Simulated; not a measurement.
# MgBr2: a single-point run

The task is a single-point run on MgBr2. The structure is shown as the input types it.

The COD entry's cell or inner coordinates are ideal or old and differ from later refinements, so a difference from it is no clean test against experiment.

Method: density functional or hybrid calculation with the settings of its input, plane waves (as first typed).

**1. The structure to begin with**

Symmetry: P-3m1, No. 164, trigonal system. Conventional cell: a = 3.827 Å, b = 3.827 Å, c = 6.270 Å, α = 90.00°, β = 90.00°, γ = 120.00°. Mg (site symmetry -3m) is surrounded by 6 Br at 2.67 Å. Around Br (site symmetry 3m) lie 3 Mg at 2.67 Å.

As a file:

```
CELL_PARAMETERS angstrom
3.82723 0.00000 0.00000
-1.91361 3.31448 0.00000
0.00000 0.00000 6.27047
ATOMIC_POSITIONS crystal
Mg 0.00000 0.00000 0.00000
Br 0.33333 0.66667 0.23920
Br 0.66667 0.33333 0.76080
```

**2. Input and run**

File input.yaml:

```yaml
crystal:
  lattice:
    - [3.8272282002, 0.0, 0.0]
    - [-1.9136141001, 3.3144768474, 0.0]
    - [0.0, 0.0, 6.2704687788]
  atoms:
    - { symbol: Mg, position: [0.0, 0.0, 0.0] }
    - { symbol: Br, position: [0.3333333333, 0.6666666667, 0.2391986171] }
    - { symbol: Br, position: [0.6666666667, 0.3333333333, 0.7608013829] }
kpoints:
  mp_grid: { grid: [6, 6, 4] }
hamiltonian:
  xc: r2scan
scf:
  occupations: { method: fixed }
  n_extra_bands: 4
  convergence: { dr2_threshold: 1.0 }
  max_iter: 69
output:
  forces: true
  stress: true
  eigenvalues: true
```

Started as:

```sh
dft run input.yaml --threads 4 --pin off --max-ram 3686MiB --backend cpu --events-out ev --progress --plain --runs-dir out
```

What happens when this is run?

This run ends as converged, with warnings (force scf threshold loose, stress scf threshold loose). Its log warns: «scf.convergence.dr2_threshold = 1e0 eV is looser than this run's default, which is 1e-7 eV or tighter. The error in the forces grows as the threshold's square root ...»

The threshold asked is loose, but the program put off the close and ended at dr2 = 5.4e-9, so little accuracy was lost here.

The test: delete scf.convergence.dr2_threshold (the default then holds).

Time and hardware: the run behind this (3 atoms in its input) took 1.4 s of wall time on 4 threads (processor not recorded). The program was a development build.
